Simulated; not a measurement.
# InCu2: a trial structure relaxed

Aim: relax InCu2 from this start, TbCd2 type (P6/mmm, No. 191), and see where it ends.

Program: an electronic-structure code. Level of theory: DFT PBE, scalar-relativistic, plane waves, PAW. These are calculated values, not measurements.

### Step 1. The structure to begin with

The structure is hexagonal, space group P6/mmm (No. 191). The conventional cell has a = 4.043 Å, b = 4.043 Å, c = 2.843 Å, α = 90.00°, β = 90.00°, γ = 120.00°. In (site symmetry 6/mmm) is surrounded by 12 Cu at 2.73 Å and 2 In at 2.84 Å. Around Cu (site symmetry -6m2) lie 3 Cu at 2.33 Å.

Structure file:

```cif
data_structure
_symmetry_space_group_name_H-M 'P 1'
_symmetry_Int_Tables_number 1
_cell_length_a 4.0426
_cell_length_b 4.0426
_cell_length_c 2.8434
_cell_angle_alpha 90.000
_cell_angle_beta 90.000
_cell_angle_gamma 120.000
_cell_volume 40.24
loop_
_atom_site_label
_atom_site_type_symbol
_atom_site_fract_x
_atom_site_fract_y
_atom_site_fract_z
_atom_site_occupancy
In1 In 0.00000 0.00000 0.00000 1
Cu1 Cu 0.33333 0.66667 0.50000 1
Cu2 Cu 0.66667 0.33333 0.50000 1
```

### Step 2. Probe: one point at the start

input.yaml reads:

```yaml
crystal:
  lattice:
    - [4.042582843, 0.0, 0.0]
    - [-2.0212914215, 3.500979439, 0.0]
    - [0.0, 0.0, 2.8434080487]
  atoms:
    - { symbol: In, position: [0.0, 0.0, 0.0] }
    - { symbol: Cu, position: [0.3333333333, 0.6666666667, 0.5] }
    - { symbol: Cu, position: [0.6666666667, 0.3333333333, 0.5] }
basis:
  ecutwfc: 420
kpoints:
  mp_grid: { grid: [6, 6, 6] }
hamiltonian:
  xc: pbe
scf:
  occupations: { method: gaussian, width: 0.1 }
  lower_state_search: "off"
output:
  forces: true
  stress: true
  eigenvalues: true
```

Command:

```
$ dft run input.yaml --threads 1 --pin off --max-ram 2560MiB --backend cpu --events-out ev --progress --plain --runs-dir out
```

The program printed, cut to the lines that bear on the results:

```text
[...]
SCF converged after 6 iterations
Free energy (F): -18847.401901 eV
[...]
E sigma→0 (E₀):  -18847.400800 eV
Entropy (-TS):   -0.002202 eV (-0.734 meV/atom)
Fermi energy:    17.781509 eV
[...]
--- Forces (eV/Å), atoms counted from 1 ---
  atom   1  In     0.00000000    -0.00000000     0.00000000
  atom   2  Cu     0.00000000    -0.00000000     0.00000000
  atom   3  Cu     0.00000000     0.00000000     0.00000000
[...]
--- Stress (GPa, compression-positive) ---
       25.753785       0.000000       0.000000
        0.000000      25.753785       0.000000
        0.000000       0.000000      14.637807
  P = ⅓ Tr σ = 22.0485 GPa (220.485 kbar)
--- Band table (eV; the first three rows and the last of 28) ---
[...]
```

It took 1.6 s on 1 thread of Intel Xeon Platinum 8488C (Sapphire Rapids), shared host; peak memory 0.37 GiB.

From the probe: pressure 22.0 GPa, largest force 0.00 eV/Å, gap on this mesh none (metal). With stress or forces this large, a rough relaxation on a coarse mesh goes ahead of the careful one.

### Step 3. Rough relaxation on the coarse mesh

input.yaml, as its differences from that of step 2:

```diff
@@ -22 +22,6 @@
   eigenvalues: true
+relax:
+  adjacent_minimum: "off"
+  f_tol: 0.04
+  max_steps: 70
+  cell: { stress_tol: 0.4 }
```

Command:

```
$ dft run input.yaml --threads 1 --pin off --max-ram 2560MiB --backend cpu --events-out ev --progress --plain --runs-dir out
```

The program printed:

```text
Warning: RAYON_NUM_THREADS=1 ignored (pool sized by the plan → 1); use --threads N
Engine: dft, x86_64-unknown-linux-gnu
Pseudopotentials: kind: paw
Pseudopotential: In, paw, valence charge 13, recommended cutoff 420 eV (normal), In.paw
Pseudopotential: Cu, paw, valence charge 19, recommended cutoff 420 eV (normal), Cu.paw
Functional definition: PBE
  parameter kappa = 0.804
  parameter beta = 0.06672455060314922
  exchange = pbe_x(kappa = kappa, mu = beta*pi^2/3)
  correlation = pbe_c(beta = beta)
Crystal: 3 atoms, lattice volume = 40.243 Å³
Basis set: ecut = 420 eV, 801 PW (Γ), exchange–correlation on 60×60×40 points (8 copies of the dense FFT grid, shifted against one another)
Bands: 31, of which v1, the nominal top of the filled ones, is band 26 counted from 1 (25 counted from 0)
Symmetry: 24 space group operations
Space group: P6/mmm (ITA 191), of the structure as read, at distance tolerance 3.4e-5 Å
k-points: 28 of 216
Non-local potential: In, projectors of the file, l = 0: 2, l = 1: 2, l = 2: 2, l = 3: 2
Non-local potential: Cu, projectors of the file, l = 0: 3, l = 1: 2, l = 2: 3, l = 3: 1
PAW form: soft (Blöchl's): semilocal exchange-correlation on the pseudo side does not see the compensation charge
PAW one-centre angular grid: In, 590 points (default); XC on 64 Gauss nodes
PAW one-centre angular grid: Cu, 590 points (default); XC on 64 Gauss nodes
Initial density: superposition of atomic densities (neutral atoms: chi_scale 0, normalization atom), corrected by the library's trained network
Initial wavefunctions: pseudopotential atomic-orbital guess
Functional: x = pbe(κ = 0.804, μ = 0.2195149727645171), c = pbe(β = 0.06672455060314922)
SCF iter   1: F=—  HF=-18847.401924 eV  |F-HF|=—  |Δ(HF+E_count)|=         —  Δρ=2.95e-3  dr2=2.80e-3  ethr=1.77e-3  ⟨swp⟩=5.4  Hψ=3028  notcnv=0
preconditioner: auto → none  [insulator: Δε(μ)=0.162 eV  Ē_g=12.947 eV  σ=0.100 eV  W_gap=0.74  n_scr=8 (ndim 8)  ℏωp=34.6 eV  f_vac=0.000  D(μ)=0.45/eV (n_scr^D=0)  ε∞_Penn≈8.2]
SCF iter   2: F=—  HF=-18847.401797 eV  |F-HF|=—  |Δ(HF+E_count)|=   1.27e-4  Δρ=9.44e-4  dr2=1.24e-4  ethr=5.50e-6  ⟨swp⟩=2.0  Hψ=1459  notcnv=0
SCF iter   3: F=—  HF=-18847.401875 eV  |F-HF|=—  |Δ(HF+E_count)|=   7.73e-5  Δρ=4.62e-4  dr2=3.50e-5  ethr=2.43e-7  ⟨swp⟩=2.2  Hψ=1433  notcnv=0
SCF iter   4: F=—  HF=-18847.401899 eV  |F-HF|=—  |Δ(HF+E_count)|=   2.46e-5  Δρ=1.10e-4  dr2=1.48e-6  ethr=6.85e-8  ⟨swp⟩=2.0  Hψ=1171  notcnv=0
SCF iter   5: F=—  HF=-18847.401901 eV  |F-HF|=—  |Δ(HF+E_count)|=   2.08e-6  Δρ=2.84e-5  dr2=2.22e-7  ethr=2.89e-9  ⟨swp⟩=2.0  Hψ=1320  notcnv=0
SCF iter   6: F=-18847.401901 eV  HF=-18847.401901 eV  |F-HF|=2.71e-9  |Δ(HF+E_count)|=   2.57e-8  Δρ=3.23e-6  dr2=2.99e-9  ethr=1.96e-10  ⟨swp⟩=6.8  Hψ=3689  notcnv=0
SCF 1 converged in 6 iterations: F = -18847.401901 eV  dr2 = 2.99e-9
relax step   1: F+E_penalty+E_count = -18847.40190123 eV  Δ(F+E_penalty+E_count) = +0.000e0 eV  max|allowed force component| = 1.110e-16 eV/Å  Δτ_max = 0.0000 Å  P = +22.048 GPa  Ω = 40.243 Å³  (6 SCF iters, dr2 threshold 1.00e-7 eV, accepted)
Crystal: 3 atoms, lattice volume = 45.392 Å³
Basis set: ecut = 420 eV, 867 PW (Γ), exchange–correlation on 60×60×40 points (8 copies of the dense FFT grid, shifted against one another)
Initial density: handed on by an earlier stage of this run
Initial wavefunctions: those handed on with the density
iter 1 solved again at ethr=7.45e-4 eV; its pass at ethr=3.10e-3 eV (dr2=3.80e-1 eV) is discarded
SCF iter   1: F=—  HF=-18847.842562 eV  |F-HF|=—  |Δ(HF+E_count)|=         —  Δρ=3.40e-2  dr2=3.79e-1  ethr=7.45e-4  ⟨swp⟩=1.0  Hψ=4834  notcnv=0
preconditioner: auto → Resta (q_TF=auto, 2.782 Å⁻¹)  ε∞=8.1  [insulator: Δε(μ)=0.266 eV  Ē_g=12.255 eV  σ=0.100 eV  W_gap=0.89  n_scr=20 (ndim 8)  ℏωp=32.6 eV  f_vac=0.000  D(μ)=0.56/eV (n_scr^D=0)  ε∞_Penn≈8.1]
SCF iter   2: F=—  HF=-18847.776473 eV  |F-HF|=—  |Δ(HF+E_count)|=   6.61e-2  Δρ=5.64e-3  dr2=1.56e-2  ethr=7.43e-4  ⟨swp⟩=2.0  Hψ=1316  notcnv=0
SCF iter   3: F=—  HF=-18847.767755 eV  |F-HF|=—  |Δ(HF+E_count)|=   8.72e-3  Δρ=4.59e-3  dr2=1.06e-2  ethr=3.06e-5  ⟨swp⟩=2.0  Hψ=1420  notcnv=0
SCF iter   4: F=—  HF=-18847.766076 eV  |F-HF|=—  |Δ(HF+E_count)|=   1.68e-3  Δρ=1.21e-3  dr2=2.93e-4  ethr=2.08e-5  ⟨swp⟩=2.0  Hψ=1135  notcnv=0
SCF iter   5: F=—  HF=-18847.766480 eV  |F-HF|=—  |Δ(HF+E_count)|=   4.03e-4  Δρ=2.28e-4  dr2=2.35e-5  ethr=5.74e-7  ⟨swp⟩=2.0  Hψ=1556  notcnv=0
SCF iter   6: F=—  HF=-18847.766459 eV  |F-HF|=—  |Δ(HF+E_count)|=   2.09e-5  Δρ=5.24e-5  dr2=1.19e-6  ethr=4.61e-8  ⟨swp⟩=2.4  Hψ=1286  notcnv=0
SCF iter   7: F=-18847.766459 eV  HF=-18847.766459 eV  |F-HF|=1.51e-8  |Δ(HF+E_count)|=   3.66e-8  Δρ=1.25e-5  dr2=6.65e-8  ethr=5.88e-10  ⟨swp⟩=7.1  Hψ=3865  notcnv=0
SCF 2 converged in 7 iterations: F = -18847.766459 eV  dr2 = 6.65e-8
relax step   2: F+E_penalty+E_count = -18847.76645869 eV  Δ(F+E_penalty+E_count) = -3.646e-1 eV  max|allowed force component| = 1.110e-16 eV/Å  Δτ_max = 0.0000 Å  P = +3.943 GPa  Ω = 45.392 Å³  energy of the carried Pulay correction = -3.680e-3 eV  (7 SCF iters, dr2 threshold 3.00e-7 eV, accepted)
Crystal: 3 atoms, lattice volume = 46.281 Å³
Basis set: ecut = 420 eV, 891 PW (Γ), exchange–correlation on 60×60×40 points (8 copies of the dense FFT grid, shifted against one another)
iter 1 solved again at ethr=3.10e-5 eV; its pass at ethr=3.10e-3 eV (dr2=1.58e-2 eV) is discarded
SCF iter   1: F=—  HF=-18847.820685 eV  |F-HF|=—  |Δ(HF+E_count)|=         —  Δρ=7.75e-3  dr2=1.62e-2  ethr=3.10e-5  ⟨swp⟩=2.0  Hψ=4757  notcnv=0
preconditioner: auto → Kerker (q_TF=auto, 2.773 Å⁻¹)  [metal: Δε(μ)=0.101 eV  Ē_g=11.962 eV  σ=0.100 eV  W_gap=0.46  n_scr=20 (ndim 8)  ℏωp=32.3 eV  f_vac=0.000  D(μ)=1.09/eV (n_scr^D=6)]
SCF iter   2: F=—  HF=-18847.818085 eV  |F-HF|=—  |Δ(HF+E_count)|=   2.60e-3  Δρ=2.04e-3  dr2=1.20e-3  ethr=3.10e-5  ⟨swp⟩=2.0  Hψ=1136  notcnv=0
SCF iter   3: F=—  HF=-18847.817668 eV  |F-HF|=—  |Δ(HF+E_count)|=   4.16e-4  Δρ=1.31e-3  dr2=5.61e-4  ethr=2.35e-6  ⟨swp⟩=2.0  Hψ=1148  notcnv=0
SCF iter   4: F=—  HF=-18847.817594 eV  |F-HF|=—  |Δ(HF+E_count)|=   7.42e-5  Δρ=3.00e-4  dr2=3.78e-5  ethr=1.10e-6  ⟨swp⟩=2.0  Hψ=1061  notcnv=0
SCF iter   5: F=—  HF=-18847.817596 eV  |F-HF|=—  |Δ(HF+E_count)|=   2.34e-6  Δρ=1.31e-4  dr2=8.23e-6  ethr=7.42e-8  ⟨swp⟩=2.1  Hψ=1259  notcnv=0
SCF iter   6: F=—  HF=-18847.817595 eV  |F-HF|=—  |Δ(HF+E_count)|=   1.08e-6  Δρ=3.49e-5  dr2=3.61e-7  ethr=1.61e-8  ⟨swp⟩=2.0  Hψ=1166  notcnv=0
SCF iter   7: F=-18847.817595 eV  HF=-18847.817595 eV  |F-HF|=5.64e-9  |Δ(HF+E_count)|=   2.30e-8  Δρ=4.59e-6  dr2=1.16e-8  ethr=5.88e-10  ⟨swp⟩=4.8  Hψ=3628  notcnv=0
SCF 3 converged in 7 iterations: F = -18847.817595 eV  dr2 = 1.16e-8
relax step   3: F+E_penalty+E_count = -18847.81759529 eV  Δ(F+E_penalty+E_count) = -5.114e-2 eV  max|allowed force component| = 7.093e-17 eV/Å  Δτ_max = 0.0000 Å  P = +1.115 GPa  Ω = 46.281 Å³  energy of the carried Pulay correction = -4.384e-3 eV  (7 SCF iters, dr2 threshold 3.00e-7 eV, accepted)
[... from here on, the SCF cycles and remarks between the steps are left out ...]
relax step   4: F+E_penalty+E_count = -18847.83968174 eV  Δ(F+E_penalty+E_count) = -2.209e-2 eV  max|allowed force component| = 9.252e-17 eV/Å  Δτ_max = 0.0000 Å  P = +0.229 GPa  Ω = 46.531 Å³  energy of the carried Pulay correction = -4.631e-3 eV  (6 SCF iters, dr2 threshold 3.00e-7 eV, accepted)
relax step   5: F+E_penalty+E_count = -18847.82959959 eV  Δ(F+E_penalty+E_count) = +1.008e-2 eV  max|allowed force component| = 5.551e-17 eV/Å  Δτ_max = 0.0000 Å  P = +0.077 GPa  Ω = 46.301 Å³  energy of the carried Pulay correction = -4.652e-3 eV  (6 SCF iters, dr2 threshold 3.00e-7 eV, rejected (line search))
relax step   6: F+E_penalty+E_count = -18847.84554137 eV  Δ(F+E_penalty+E_count) = -5.860e-3 eV  max|allowed force component| = 2.776e-17 eV/Å  Δτ_max = 0.0000 Å  P = -0.064 GPa  Ω = 46.547 Å³  energy of the carried Pulay correction = -4.692e-3 eV  (7 SCF iters, accepted)
relax step   7: F+E_penalty+E_count = -18847.84755955 eV  Δ(F+E_penalty+E_count) = -2.018e-3 eV  max|allowed force component| = 6.785e-17 eV/Å  Δτ_max = 0.0000 Å  P = +0.004 GPa  Ω = 46.443 Å³  energy of the carried Pulay correction = -4.655e-3 eV  (6 SCF iters, dr2 threshold 3.00e-7 eV, accepted)
relax step   8: F+E_penalty+E_count = -18847.85369541 eV  Δ(F+E_penalty+E_count) = -6.136e-3 eV  max|allowed force component| = 3.701e-17 eV/Å  Δτ_max = 0.0000 Å  P = +0.222 GPa  Ω = 46.443 Å³  stress off target by 4.48e-1 GPa  SCF on the basis re-selected at this cell (its energy is not comparable with the rows above)  (6 SCF iters)
relax step   9: F+E_penalty+E_count = -18847.85374591 eV  Δ(F+E_penalty+E_count) = -5.050e-5 eV  max|allowed force component| = 1.079e-17 eV/Å  Δτ_max = 0.0000 Å  P = +0.189 GPa  Ω = 46.439 Å³  energy of the carried Pulay correction = -5.848e-6 eV  (6 SCF iters, dr2 threshold 3.00e-7 eV, accepted)
relax step  10: F+E_penalty+E_count = -18847.85409464 eV  Δ(F+E_penalty+E_count) = -3.487e-4 eV  max|allowed force component| = 3.701e-17 eV/Å  Δτ_max = 0.0000 Å  P = -0.094 GPa  Ω = 46.587 Å³  energy of the carried Pulay correction = -8.340e-5 eV  (6 SCF iters, dr2 threshold 3.00e-7 eV, accepted)
iter 1 solved again at ethr=3.03e-9 eV; its pass at ethr=3.10e-3 eV (dr2=1.54e-6 eV) is discarded
SCF iter   1: F=—  HF=-18847.854196 eV  |F-HF|=—  |Δ(HF+E_count)|=         —  Δρ=1.21e-5  dr2=1.02e-8  ethr=3.03e-9  ⟨swp⟩=4.0  Hψ=6000  notcnv=0
preconditioner: auto → none  [insulator: Δε(μ)=0.104 eV  Ē_g=11.901 eV  σ=0.100 eV  W_gap=0.53  n_scr=8 (ndim 8)  ℏωp=32.2 eV  f_vac=0.000  D(μ)=0.85/eV (n_scr^D=6)  ε∞_Penn≈8.3]
SCF iter   2: F=—  HF=-18847.854198 eV  |F-HF|=—  |Δ(HF+E_count)|=   2.82e-6  Δρ=6.45e-6  dr2=6.10e-9  ethr=2.00e-11  ⟨swp⟩=2.1  Hψ=1537  notcnv=0
iter 3 did not close the SCF: its close was put off for the readings that it lacked (scf_convergence_deferred on its scf_iter line)
SCF iter   3: F=-18847.854198 eV  HF=-18847.854198 eV  |F-HF|=1.12e-9  |Δ(HF+E_count)|=   4.09e-9  Δρ=2.23e-6  dr2=7.07e-10  ethr=1.20e-11  ⟨swp⟩=2.0  Hψ=1200  notcnv=0
iter 4 did not close the SCF: its close was put off for the readings that it lacked (scf_convergence_deferred on its scf_iter line)
SCF iter   4: F=-18847.854198 eV  HF=-18847.854198 eV  |F-HF|=1.09e-11  |Δ(HF+E_count)|=  3.27e-11  Δρ=2.76e-7  dr2=8.80e-12  ethr=1.39e-12  ⟨swp⟩=2.0  Hψ=1481  notcnv=0
iter 5 did not close the SCF: its close was put off for the readings that it lacked (scf_convergence_deferred on its scf_iter line)
SCF iter   5: F=-18847.854198 eV  HF=-18847.854198 eV  |F-HF|=3.64e-12  |Δ(HF+E_count)|=  1.09e-11  Δρ=8.65e-8  dr2=1.68e-12  ethr=1.00e-12  ⟨swp⟩=1.0  Hψ=868  notcnv=0
iter 6 did not close the SCF: its close was put off for the readings that it lacked (scf_convergence_deferred on its scf_iter line)
SCF iter   6: F=-18847.854198 eV  HF=-18847.854198 eV  |F-HF|=0.00e0  |Δ(HF+E_count)|=  3.64e-12  Δρ=7.82e-9  dr2=1.40e-14  ethr=1.00e-12  ⟨swp⟩=1.0  Hψ=868  notcnv=0
SCF iter   7: F=-18847.854198 eV  HF=-18847.854198 eV  |F-HF|=0.00e0  |Δ(HF+E_count)|=    0.00e0  Δρ=2.10e-9  dr2=7.49e-16  ethr=1.00e-12  ⟨swp⟩=1.0  Hψ=1848  notcnv=0
SCF 11 converged in 7 iterations: F = -18847.854198 eV  dr2 = 7.49e-16
relax step  11: F+E_penalty+E_count = -18847.85419848 eV  Δ(F+E_penalty+E_count) = -1.038e-4 eV  max|allowed force component| = 3.701e-17 eV/Å  Δτ_max = 0.0000 Å  P = -0.099 GPa  Ω = 46.587 Å³  stress off target by 1.87e-1 GPa  SCF on the basis re-selected at this cell (its energy is not comparable with the rows above)  (7 SCF iters)
basis re-selected at this cell: Δ(F+E_penalty+E_count) = -1.038e-4 eV, ΔP = -0.005 GPa vs the last step (what re-selecting the basis moved, of the pressure what is left beyond the Pulay correction that the steps carried, after the strain that the cell walked since its last selection, with what the two solves' SCF thresholds leave and, on support functions, any second-order correction that the steps lacked; it is no measure of the basis error at this ecutwfc). This SCF's stress stands 1.87e-1 GPa from its target on what of the cell is left free (relax.cell.stress_tol is 4.00e-1 GPa) and its largest allowed force component is 3.70e-17 eV/Å (relax.f_tol is 4.00e-2 eV/Å): within both
SCF converged after 7 iterations
Free energy (F): -18847.854198 eV
Harris-Foulkes:  -18847.854198 eV  (|F-HF|=0.00e0)
Internal energy: -18847.849955 eV  (E = F + TS)
E sigma→0 (E₀):  -18847.852077 eV
Entropy (-TS):   -0.004244 eV (-1.415 meV/atom)
Fermi energy:    14.927966 eV
--- Per-component energies (eV) ---
  E_band       = -777.294432
  E_kinetic    = 843.669136
  E_local      = -10122.582935  (includes V_loc(G=0)·N_el)
  E_nonlocal   = 1154.130389
  E_hartree    = 4449.052967
  E_xc         = -393.315329
  E_vxc        = -329.111439  (∫ρ·V_xc dr)
  E_paw        = -7488.489197  (= ΣΔE_a)
  E_vpaw       = -1221.506103  (= ΣTr[D̂ρ^β])
  E_aug_tail   = 0.000587  (compensation charges beyond the density's cutoff)
  E_ewald      = -7290.315573
  E_smearing   = -0.004244  (= −TS)
  E_closure    = 0.000000  (closes the sum)
  Σ components = -18847.854198   (vs F -18847.854198, Δ=0.00e0)
--- Forces (eV/Å), atoms counted from 1 ---
  atom   1  In    -0.00000000    -0.00000000     0.00000000
  atom   2  Cu     0.00000000    -0.00000000     0.00000000
  atom   3  Cu    -0.00000000     0.00000000     0.00000000
  max |Σ_I F_I| component: 9.25e-18 eV/Å
--- Stress (GPa, compression-positive) ---
       -0.055406       0.000000       0.000000
        0.000000      -0.055406       0.000000
        0.000000       0.000000      -0.186737
  P = ⅓ Tr σ = -0.0992 GPa (-0.992 kbar)
--- Band table (eV; the first three rows and the last of 28) ---
  k-point 0: bands = ["-98.1129", "-98.1052", "-55.5174", "-55.5174", "-55.4750", "-55.4750", "-55.4705", "-55.4628", "-0.8550", "-0.1312", "-0.1312", "0.1020", "0.1020", "4.3863", "10.7462", "10.7462", "10.8691", "11.2938", "11.3601", "11.3601", "11.8449", "11.8449", "12.3106", "12.3106", "16.3870", "16.5107", "16.5107", "17.0647", "17.0647", "18.4599", "23.5118"]
  k-point 1: bands = ["-98.1126", "-98.1049", "-55.5170", "-55.5170", "-55.4754", "-55.4747", "-55.4747", "-55.4675", "-0.5710", "-0.1121", "-0.1121", "-0.0427", "-0.0427", "4.9344", "10.9501", "10.9501", "11.0082", "11.3379", "11.3379", "11.6197", "11.6976", "11.6976", "12.1940", "12.1940", "16.7250", "17.0343", "17.0343", "17.6442", "17.6442", "18.7276", "19.5913"]
  k-point 2: bands = ["-98.1120", "-98.1042", "-55.5162", "-55.5162", "-55.4851", "-55.4769", "-55.4739", "-55.4739", "-0.3160", "-0.3160", "-0.0736", "-0.0736", "0.0006", "6.5984", "11.0731", "11.1768", "11.1768", "11.3494", "11.3494", "11.5754", "11.5754", "11.9443", "11.9443", "12.3146", "15.0261", "17.9465", "18.5725", "18.5725", "19.0667", "19.0667", "19.6186"]
  k-point 27: bands = ["-98.1078", "-98.1078", "-55.5198", "-55.4947", "-55.4947", "-55.4858", "-55.4858", "-55.4695", "-0.4672", "-0.4672", "-0.0255", "-0.0255", "0.3237", "9.8565", "10.3160", "10.8080", "10.8080", "11.1623", "11.1623", "12.0377", "12.3496", "12.3496", "12.5620", "12.5683", "14.8080", "15.0177", "15.0177", "15.5172", "15.5172", "23.3921", "24.5000"]
--- Relaxed structure (9 steps of the walk, 8 accepted, 2 SCFs on fresh bases) ---
  F+E_penalty+E_count = -18847.85419848 eV   max|allowed force component| = 3.701e-17 eV/Å   (the final SCF, on the basis selected at the relaxed cell)
  cell:  # Å, volume = 46.5871 Å³
    - [4.391012819065863, -4.922612199800365e-34, 0.0]
    - [-2.1955064095329315, 3.802728649654161, 0.0]
    - [0.0, 0.0, 2.790008201409152]
  atoms:
    - { symbol: In, position: [-1.2703961496780261e-34, 5.0751629645523115e-34, 0.0] }
    - { symbol: Cu, position: [0.3333333333333332, 0.6666666666666664, 0.4999999999999999] }
    - { symbol: Cu, position: [0.6666666666666664, 0.3333333333333332, 0.4999999999999999] }
```

Wall time 24 s (1 thread of Intel Xeon Platinum 8488C (Sapphire Rapids), shared host); peak memory 0.4 GiB.

Step by step:

```csv
step,energy from step 1 (eV/cell),largest force component (eV/Å),pressure (GPa),volume (Å³)
1,0.0000,0.0000,22.05,40.24
2,-0.3646,0.0000,3.94,45.39
3,-0.4157,0.0000,1.11,46.28
4,-0.4378,0.0000,0.23,46.53
5,-0.4277,0.0000,0.08,46.30
6,-0.4436,0.0000,-0.06,46.55
7,-0.4457,0.0000,0.00,46.44
8,-0.4518,0.0000,0.22,46.44
9,-0.4518,0.0000,0.19,46.44
10,-0.4522,0.0000,-0.09,46.59
11,-0.4523,0.0000,-0.10,46.59
```

Step 1 is the start. Steps 8, 11 each repeat the geometry before them on a plane-wave basis chosen anew, so the energy can jump there without any move. Step 5 was tried and not accepted.

|  | before | after | change |
| --- | --- | --- | --- |
| a (Å) | 4.043 | 4.391 | +8.6 % |
| b (Å) | 4.043 | 4.391 | +8.6 % |
| c (Å) | 2.843 | 2.790 | -1.9 % |
| volume (Å³/atom) | 13.41 | 15.53 | +15.8 % |
| shortest distance (Å) | 2.334 | 2.535 | +8.6 % |
| space group (0.01 Å) | P6/mmm | P6/mmm | same |

Forces and stress were held to the start's 24 operations: a distortion of lower symmetry was not tested.

(Continued in part 2 of 2.)
